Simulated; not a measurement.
# Te2O: from a guess to a relaxed structure, part 2 of 2

Where does this trial cell of Te2O go when cell and atoms are let free?

DFT PBE, scalar-relativistic, plane waves, PAW. Earlier steps stand in the parts before.

## 4. Full relaxation

The end of the coarse run is made exact in the group found at a tolerance of 0.06 Å and reduced to its primitive cell.

input.yaml reads:

```yaml
crystal:
  lattice:
    - [0.0, 3.3365275832, 3.3365275832]
    - [3.3365275832, 0.0, 3.3365275832]
    - [3.3365275832, 3.3365275832, 0.0]
  atoms:
    - { symbol: Te, position: [0.0, 0.0, 0.0] }
    - { symbol: Te, position: [0.75, 0.75, 0.75] }
    - { symbol: O, position: [0.25, 0.25, 0.25] }
basis:
  ecutwfc: 420
kpoints:
  mp_grid: { grid: [12, 12, 12] }
hamiltonian:
  xc: pbe
scf:
  occupations: { method: gaussian, width: 0.1 }
output:
  forces: true
  stress: true
  eigenvalues: true
relax:
  adjacent_minimum: "off"
  f_tol: 0.01
  max_steps: 80
  cell: { stress_tol: 0.05 }
```

Launch:

```console
$ dft run input.yaml --threads 1 --pin off --max-ram 2560MiB --backend cpu --events-out ev --progress --plain --runs-dir out
```

What it wrote:

```text
Warning: RAYON_NUM_THREADS=1 ignored (pool sized by the plan → 1); use --threads N
Engine: dft, x86_64-unknown-linux-gnu
Pseudopotentials: kind: paw
Pseudopotential: Te, paw, valence charge 16, recommended cutoff 420 eV (normal), Te.paw
Pseudopotential: O, paw, valence charge 6, recommended cutoff 420 eV (normal), O.paw
Functional definition: PBE
  parameter kappa = 0.804
  parameter beta = 0.06672455060314922
  exchange = pbe_x(kappa = kappa, mu = beta*pi^2/3)
  correlation = pbe_c(beta = beta)
Crystal: 3 atoms, lattice volume = 74.287 Å³
Basis set: ecut = 420 eV, 1459 PW (Γ), exchange–correlation on 64×64×64 points (8 copies of the dense FFT grid, shifted against one another)
Bands: 23, of which v1, the nominal top of the filled ones, is band 19 counted from 1 (18 counted from 0)
Symmetry: 24 space group operations
Space group: F-43m (ITA 216), of the structure as read, at distance tolerance 4.2e-5 Å
k-points: 72 of 1728 (time reversal used)
Non-local potential: Te, projectors of the file, l = 0: 2, l = 1: 2, l = 2: 2, l = 3: 2
Non-local potential: O, projectors of the file, l = 0: 2, l = 1: 2, l = 2: 1
PAW form: soft (Blöchl's): semilocal exchange-correlation on the pseudo side does not see the compensation charge
PAW one-centre angular grid: Te, 590 points (default); XC on 64 Gauss nodes
PAW one-centre angular grid: O, 110 points (default); XC on 64 Gauss nodes
Initial density: superposition of atomic densities (neutral atoms: chi_scale 0, normalization atom), corrected by the library's trained network
Initial wavefunctions: pseudopotential atomic-orbital guess
Functional: x = pbe(κ = 0.804, μ = 0.2195149727645171), c = pbe(β = 0.06672455060314922)
SCF iter   1: F=—  HF=-14523.427920 eV  |F-HF|=—  |Δ(HF+E_count)|=         —  Δρ=6.39e-3  dr2=4.77e-2  ethr=1.77e-3  ⟨swp⟩=6.5  Hψ=7963  notcnv=0
preconditioner: auto → LDOS  [metal: Δε(μ)=0.025 eV  Ē_g=8.877 eV  σ=0.100 eV  W_gap=0.14  n_scr=14 (ndim 8)  ℏωp=18.3 eV  f_vac=0.082  D(μ)=1.92/eV (n_scr^D=14)  β→1.0]
SCF iter   2: F=—  HF=-14523.424331 eV  |F-HF|=—  |Δ(HF+E_count)|=   3.59e-3  Δρ=1.83e-3  dr2=3.52e-3  ethr=1.26e-4  ⟨swp⟩=2.0  Hψ=2775  notcnv=0
SCF iter   3: F=—  HF=-14523.423713 eV  |F-HF|=—  |Δ(HF+E_count)|=   6.17e-4  Δρ=2.47e-4  dr2=5.54e-5  ethr=9.25e-6  ⟨swp⟩=2.2  Hψ=2274  notcnv=0
SCF iter   4: F=—  HF=-14523.423737 eV  |F-HF|=—  |Δ(HF+E_count)|=   2.36e-5  Δρ=5.31e-5  dr2=3.02e-6  ethr=1.46e-7  ⟨swp⟩=2.9  Hψ=3038  notcnv=0
SCF iter   5: F=—  HF=-14523.423738 eV  |F-HF|=—  |Δ(HF+E_count)|=   1.43e-6  Δρ=1.50e-5  dr2=2.98e-7  ethr=7.96e-9  ⟨swp⟩=2.0  Hψ=3034  notcnv=0
SCF iter   6: F=-14523.423738 eV  HF=-14523.423738 eV  |F-HF|=2.88e-9  |Δ(HF+E_count)|=   1.21e-8  Δρ=3.67e-6  dr2=8.57e-9  ethr=2.63e-10  ⟨swp⟩=6.9  Hψ=7631  notcnv=0
SCF 1 converged in 6 iterations: F = -14523.423738 eV  dr2 = 8.57e-9
relax step   1: F+E_penalty+E_count = -14523.42373835 eV  Δ(F+E_penalty+E_count) = +0.000e0 eV  max|allowed force component| = 1.018e-16 eV/Å  Δτ_max = 0.0000 Å  P = +0.125 GPa  Ω = 74.287 Å³  (6 SCF iters, dr2 threshold 1.00e-7 eV, accepted)
Crystal: 3 atoms, lattice volume = 74.608 Å³
Initial density: handed on by an earlier stage of this run
Initial wavefunctions: those handed on with the density
iter 1 solved again at ethr=1.05e-7 eV; its pass at ethr=3.10e-3 eV (dr2=3.98e-5 eV) is discarded
SCF iter   1: F=—  HF=-14523.423338 eV  |F-HF|=—  |Δ(HF+E_count)|=         —  Δρ=1.44e-4  dr2=2.10e-5  ethr=1.05e-7  ⟨swp⟩=2.9  Hψ=9179  notcnv=0
preconditioner: auto → LDOS  [metal: Δε(μ)=0.011 eV  Ē_g=8.824 eV  σ=0.100 eV  W_gap=0.06  n_scr=14 (ndim 8)  ℏωp=18.2 eV  f_vac=0.081  D(μ)=1.90/eV (n_scr^D=14)  β→1.0]
SCF iter   2: F=—  HF=-14523.423340 eV  |F-HF|=—  |Δ(HF+E_count)|=   2.56e-6  Δρ=5.65e-5  dr2=2.22e-6  ethr=5.51e-8  ⟨swp⟩=2.0  Hψ=2309  notcnv=0
SCF iter   3: F=—  HF=-14523.423340 eV  |F-HF|=—  |Δ(HF+E_count)|=   1.11e-7  Δρ=1.26e-5  dr2=1.77e-7  ethr=5.85e-9  ⟨swp⟩=3.0  Hψ=2684  notcnv=0
SCF iter   4: F=-14523.423340 eV  HF=-14523.423340 eV  |F-HF|=6.59e-9  |Δ(HF+E_count)|=   3.31e-8  Δρ=4.93e-6  dr2=1.51e-8  ethr=1.03e-10  ⟨swp⟩=6.0  Hψ=7440  notcnv=0
SCF 2 converged in 4 iterations: F = -14523.423340 eV  dr2 = 1.51e-8
relax step   2: F+E_penalty+E_count = -14523.42334015 eV  Δ(F+E_penalty+E_count) = +3.982e-4 eV  max|allowed force component| = 8.404e-17 eV/Å  Δτ_max = 0.0000 Å  P = -0.139 GPa  Ω = 74.608 Å³  energy of the carried Pulay correction = -3.833e-4 eV  (4 SCF iters, dr2 threshold 3.92e-8 eV, rejected (line search))
Crystal: 3 atoms, lattice volume = 74.439 Å³
iter 1 solved again at ethr=2.85e-8 eV; its pass at ethr=3.10e-3 eV (dr2=1.08e-5 eV) is discarded
SCF iter   1: F=—  HF=-14523.423611 eV  |F-HF|=—  |Δ(HF+E_count)|=         —  Δρ=7.15e-5  dr2=5.22e-6  ethr=2.85e-8  ⟨swp⟩=2.9  Hψ=9221  notcnv=0
preconditioner: auto → LDOS  [metal: Δε(μ)=0.013 eV  Ē_g=8.835 eV  σ=0.100 eV  W_gap=0.07  n_scr=14 (ndim 8)  ℏωp=18.3 eV  f_vac=0.081  D(μ)=1.90/eV (n_scr^D=14)  β→1.0]
SCF iter   2: F=—  HF=-14523.423615 eV  |F-HF|=—  |Δ(HF+E_count)|=   3.98e-6  Δρ=2.81e-5  dr2=5.31e-7  ethr=1.37e-8  ⟨swp⟩=2.0  Hψ=2309  notcnv=0
SCF iter   3: F=—  HF=-14523.423616 eV  |F-HF|=—  |Δ(HF+E_count)|=   3.97e-7  Δρ=6.39e-6  dr2=4.87e-8  ethr=1.40e-9  ⟨swp⟩=2.2  Hψ=2665  notcnv=0
SCF iter   4: F=—  HF=-14523.423616 eV  |F-HF|=—  |Δ(HF+E_count)|=   1.18e-8  Δρ=2.67e-6  dr2=4.71e-9  ethr=1.28e-10  ⟨swp⟩=2.0  Hψ=2655  notcnv=0
SCF iter   5: F=—  HF=-14523.423616 eV  |F-HF|=—  |Δ(HF+E_count)|=  6.80e-10  Δρ=5.69e-7  dr2=3.36e-10  ethr=1.24e-11  ⟨swp⟩=2.6  Hψ=2583  notcnv=0
SCF iter   6: F=-14523.423616 eV  HF=-14523.423616 eV  |F-HF|=9.09e-12  |Δ(HF+E_count)|=  4.37e-11  Δρ=8.78e-8  dr2=6.20e-12  ethr=1.00e-12  ⟨swp⟩=5.8  Hψ=8280  notcnv=0
SCF 3 converged in 6 iterations: F = -14523.423616 eV  dr2 = 6.20e-12
relax step   3: F+E_penalty+E_count = -14523.42361569 eV  Δ(F+E_penalty+E_count) = +1.227e-4 eV  max|allowed force component| = 7.479e-17 eV/Å  Δτ_max = 0.0000 Å  P = -0.001 GPa  Ω = 74.439 Å³  energy of the carried Pulay correction = -1.815e-4 eV  (6 SCF iters, accepted)
Initial wavefunctions: pseudopotential atomic-orbital guess (no wavefunctions were taken with the density)
iter 1 solved again at ethr=5.20e-7 eV; its pass at ethr=3.10e-3 eV (dr2=1.98e-4 eV) is discarded
SCF iter   1: F=—  HF=-14523.423756 eV  |F-HF|=—  |Δ(HF+E_count)|=         —  Δρ=8.20e-6  dr2=1.31e-8  ethr=5.20e-7  ⟨swp⟩=3.0  Hψ=12336  notcnv=0
eigensolver tolerance schedule: the retry pair's looser diagonalisation over-reported the residual by 15130.46 of it (diagonalisation noise at an unbounded share of the residual, at the tolerance the schedule requests for it); recorded, not acted on — ethr = c·dr2/N_el stays at c = 1.0e-1
SCF iter   2: F=—  HF=-14523.423759 eV  |F-HF|=—  |Δ(HF+E_count)|=   3.47e-6  Δρ=4.76e-6  dr2=1.46e-8  ethr=3.43e-11  ⟨swp⟩=3.2  Hψ=3622  notcnv=0
SCF iter   3: F=—  HF=-14523.423759 eV  |F-HF|=—  |Δ(HF+E_count)|=   1.91e-9  Δρ=1.12e-6  dr2=8.79e-10  ethr=3.43e-11  ⟨swp⟩=2.0  Hψ=1796  notcnv=0
SCF iter   4: F=-14523.423759 eV  HF=-14523.423759 eV  |F-HF|=2.36e-11  |Δ(HF+E_count)|=  1.64e-11  Δρ=1.38e-7  dr2=2.53e-11  ethr=1.00e-12  ⟨swp⟩=6.4  Hψ=8697  notcnv=0
SCF 4 converged in 4 iterations: F = -14523.423759 eV  dr2 = 2.53e-11
relax step   4: F+E_penalty+E_count = -14523.42375946 eV  Δ(F+E_penalty+E_count) = -1.438e-4 eV  max|allowed force component| = 7.633e-17 eV/Å  Δτ_max = 0.0000 Å  P = +0.003 GPa  Ω = 74.439 Å³  stress off target by 3.09e-3 GPa  SCF on the basis re-selected at this cell (its energy is not comparable with the rows above)  (4 SCF iters)
basis re-selected at this cell: Δ(F+E_penalty+E_count) = -1.438e-4 eV, ΔP = +0.004 GPa vs the last step (what re-selecting the basis moved, of the pressure what is left beyond the Pulay correction that the steps carried, after the strain that the cell walked since its last selection, with what the two solves' SCF thresholds leave and, on support functions, any second-order correction that the steps lacked; it is no measure of the basis error at this ecutwfc). This SCF's stress stands 3.09e-3 GPa from its target on what of the cell is left free (relax.cell.stress_tol is 5.00e-2 GPa) and its largest allowed force component is 7.63e-17 eV/Å (relax.f_tol is 1.00e-2 eV/Å): within both
SCF converged after 4 iterations
Free energy (F): -14523.423759 eV
Harris-Foulkes:  -14523.423759 eV  (|F-HF|=2.36e-11)
Internal energy: -14523.414243 eV  (E = F + TS)
E sigma→0 (E₀):  -14523.419001 eV
Entropy (-TS):   -0.009517 eV (-3.172 meV/atom)
Fermi energy:    8.452996 eV
--- Per-component energies (eV) ---
  E_band       = -544.140020
  E_kinetic    = 529.482500
  E_local      = -2862.927728  (includes V_loc(G=0)·N_el)
  E_nonlocal   = -573.101175
  E_hartree    = 1726.732687
  E_xc         = -320.589216
  E_vxc        = -299.791811  (∫ρ·V_xc dr)
  E_paw        = -9479.707544  (= ΣΔE_a)
  E_vpaw       = -791.269015  (= ΣTr[D̂ρ^β])
  E_aug_tail   = 0.001922  (compensation charges beyond the density's cutoff)
  E_ewald      = -3543.305690
  E_smearing   = -0.009517  (= −TS)
  E_closure    = 0.000000  (closes the sum)
  Σ components = -14523.423759   (vs F -14523.423759, Δ=0.00e0)
--- Forces (eV/Å), atoms counted from 1 ---
  atom   1  Te     0.00000000    -0.00000000    -0.00000000
  atom   2  Te     0.00000000     0.00000000     0.00000000
  atom   3  O      0.00000000     0.00000000     0.00000000
  max |Σ_I F_I| component: 1.04e-16 eV/Å
--- Stress (GPa, compression-positive) ---
        0.003087      -0.000000      -0.000000
       -0.000000       0.003087       0.000000
       -0.000000      -0.000000       0.003087
  P = ⅓ Tr σ = 0.0031 GPa (0.031 kbar)
--- Band table (eV; the first three rows and the last of 72) ---
  k-point 0: bands = ["-29.7243", "-29.7243", "-29.7196", "-29.7196", "-29.7196", "-28.9528", "-28.9528", "-28.9528", "-28.9439", "-28.9439", "-7.7951", "-5.0081", "0.5592", "5.0122", "5.0122", "5.0122", "6.1481", "6.1481", "6.1481", "9.0771", "9.0771", "9.0771", "14.4301"]
  k-point 1: bands = ["-29.7242", "-29.7242", "-29.7196", "-29.7196", "-29.7195", "-28.9528", "-28.9527", "-28.9527", "-28.9439", "-28.9439", "-7.7735", "-4.9926", "0.3651", "4.9057", "4.9057", "4.9141", "6.2447", "6.2447", "6.4975", "9.0474", "9.1093", "9.1093", "14.6306"]
  k-point 2: bands = ["-29.7241", "-29.7241", "-29.7197", "-29.7197", "-29.7193", "-28.9531", "-28.9524", "-28.9524", "-28.9440", "-28.9440", "-7.7135", "-4.9443", "-0.1278", "4.6829", "4.6829", "4.8262", "6.4246", "6.4246", "7.1702", "9.0741", "9.2240", "9.2240", "14.8639"]
  k-point 71: bands = ["-29.7241", "-29.7230", "-29.7217", "-29.7203", "-29.7168", "-28.9561", "-28.9505", "-28.9499", "-28.9450", "-28.9444", "-7.3879", "-3.6546", "-3.2843", "2.8482", "3.6650", "5.9802", "6.9530", "8.0079", "8.6240", "9.5851", "10.1235", "10.9520", "14.8014"]
--- Relaxed structure (3 steps of the walk, 2 accepted, 1 SCFs on fresh bases) ---
  F+E_penalty+E_count = -14523.42375946 eV   max|allowed force component| = 7.633e-17 eV/Å   (the final SCF, on the basis selected at the relaxed cell)
  cell:  # Å, volume = 74.4388 Å³
    - [1.3757504488818092e-33, 3.3387959049399374, 3.3387959049399374]
    - [3.3387959049399374, 9.68120686250162e-34, 3.3387959049399374]
    - [3.3387959049399374, 3.3387959049399374, 1.6305190505265886e-33]
  atoms:
    - { symbol: Te, position: [-9.780771215822836e-35, 4.6498748403092165e-35, 8.818728145414032e-35] }
    - { symbol: Te, position: [0.7499999999999999, 0.7499999999999999, 0.7499999999999999] }
    - { symbol: O, position: [0.25, 0.25, 0.25] }
```

It took 2.1 min on 1 thread of Intel Xeon at 2.50GHz (Skylake/Cascade Lake), shared host; peak memory 0.46 GiB.

Step by step:

| step | energy from step 1 (eV/cell) | largest force component (eV/Å) | pressure (GPa) | volume (Å³) |
| --- | --- | --- | --- | --- |
| 1 | 0.0000 | 0.0000 | 0.13 | 74.29 |
| 2 | 0.0004 | 0.0000 | -0.14 | 74.61 |
| 3 | 0.0001 | 0.0000 | 0.00 | 74.44 |
| 4 | 0.0000 | 0.0000 | 0.00 | 74.44 |

Step 1 is the start. Step 4 repeats the geometry before it on a plane-wave basis chosen anew for that cell, so its energy need not be comparable with the rows above. Step 2 was tried and not accepted.

Lengths and angles in the start's conventional setting:

|  | before | after | change |
| --- | --- | --- | --- |
| a (Å) | 6.673 | 6.678 | +0.1 % |
| b (Å) | 6.673 | 6.678 | +0.1 % |
| c (Å) | 6.673 | 6.678 | +0.1 % |
| volume (Å³/atom) | 24.76 | 24.81 | +0.2 % |
| shortest distance (Å) | 2.890 | 2.891 | +0.1 % |
| space group (0.01 Å) | F-43m | F-43m | same |

Forces and stress were held to the start's 24 operations: a distortion of lower symmetry was not tested.

## 5. Changed: ecutwfc 500 eV, occupations.method tetrahedron, width left out

input.yaml, as its differences from that of step 4:

```diff
@@ -10,3 +10,3 @@
 basis:
-  ecutwfc: 420
+  ecutwfc: "500 eV"
 kpoints:
@@ -16,7 +16,7 @@
 scf:
-  occupations: { method: gaussian, width: 0.1 }
+  occupations: { method: tetrahedron }
 output:
   forces: true
+  eigenvalues: true
   stress: true
-  eigenvalues: true
 relax:
```

Launch:

```console
$ dft run input.yaml --threads 1 --pin off --max-ram 2560MiB --backend cpu --events-out ev --progress --plain --runs-dir out
```

What it wrote, cut to the lines that bear on the results:

```text
Warning: relax: with tetrahedron occupations the Hellmann–Feynman forces and the energy need not agree along the walk (scf.occupations.method in the input reference, under Limitations); prefer a smearing scheme for the relaxation and re-run the relaxed geometry with tetrahedron [...]
Warning: output.forces, output.stress, relax.cell or npt_langevin: where a Kohn–Sham band that disperses or a degenerate level is filled in part under the method tetrahedron, the forces or the stress that this run publishes need not agree with its energy (scf.occupations.method in the [...]
Warning: RAYON_NUM_THREADS=1 ignored (pool sized by the plan → 1); use --threads N
[...]
[... 4 set-up lines as earlier in the session ...]
[...]
Crystal: 3 atoms, lattice volume = 74.287 Å³
Basis set: ecut = 500 eV, 1917 PW (Γ), exchange–correlation on 72×72×72 points (8 copies of the dense FFT grid, shifted against one another)
[...]
E sigma→0 (E₀):  -14523.425555 eV
Entropy (-TS):   0.000002 eV (0.001 meV/atom)
Fermi energy:    8.459991 eV
[...]
--- Forces (eV/Å), atoms counted from 1 ---
  atom   1  Te    -0.00000000    -0.00000000    -0.00000000
  atom   2  Te     0.00000000     0.00000000     0.00000000
  atom   3  O      0.00000000     0.00000000     0.00000000
[...]
--- Stress (GPa, compression-positive) ---
       -0.000261      -0.000000      -0.000000
       -0.000000      -0.000261      -0.000000
       -0.000000       0.000000      -0.000261
  P = ⅓ Tr σ = -0.0003 GPa (-0.003 kbar)
--- Band table (eV; the first three rows and the last of 72) ---
[... band rows left out ...]
[...]
--- Relaxed structure (3 steps of the walk, 3 accepted, 1 SCFs on fresh bases) ---
  F+E_penalty+E_count = -14523.42555502 eV   max|allowed force component| = 1.025e-16 eV/Å   (the final SCF, on the basis selected at the relaxed cell)
  cell:  # Å, volume = 74.4193 Å³
    - [2.8024546180925746e-33, 3.3385042383250254, 3.3385042383250254]
    - [3.3385042383250254, 5.044418312566634e-33, 3.3385042383250254]
    - [3.3385042383250254, 3.3385042383250254, 6.725891083422178e-33]
  atoms:
    - { symbol: Te, position: [-1.1604644536806197e-34, 3.85418505082527e-34, 7.43579123170138e-35] }
    - { symbol: Te, position: [0.7499999999999999, 0.7499999999999999, 0.7499999999999999] }
    - { symbol: O, position: [0.24999999999999997, 0.24999999999999997, 0.24999999999999997] }
```

Wall time 2 min (1 thread of Intel Xeon at 2.50GHz (Skylake/Cascade Lake), shared host); peak memory 0.45 GiB.

| run | ending | energy change | pressure (GPa) | gap (eV) | force (eV/Å) | cycles | time |
| --- | --- | --- | --- | --- | --- | --- | --- |
| step 4 | converged | 0 | 0.0 | 0.00 | 0.00 | - | 2.1 min |
| variant | converged | -2.2 meV/atom (σ→0) | 0.0 | 0.00 | 0.00 | 33 | 2 min |

Changing the cutoff and smearing moves the energy by -2.2 meV/atom (σ→0 values). More than one kind of setting changed, and this run alone doesn't tell their shares apart.

## 6. Outcome

What follows sums up all 2 parts. Changes of volume or cell count from the first structure of part 1.

| quantity | value |
| --- | --- |
| symmetry at the end (tolerance 0.05 Å) | space group F-43m (No. 216) |
| conventional cell | a = 6.678 Å, b = 6.678 Å, c = 6.678 Å, α = 90.00°, β = 90.00°, γ = 90.00° |
| volume | 24.81 Å³/atom |
| energy over the elements (uncorrected; H, N, O, F and Cl as molecules) | +0.49 eV/atom |
| gap on the mesh | none (metal) |

**Reading.** The space group F-43m (No. 216) is kept, and the volume per atom shrinks by 0.7 % from the first guess. The formation energy is positive, so the separate elements lie lower. No finished test with a distortion of lower symmetry is shown, so the end may be a saddle point. Spin-orbit coupling is left out for Te.
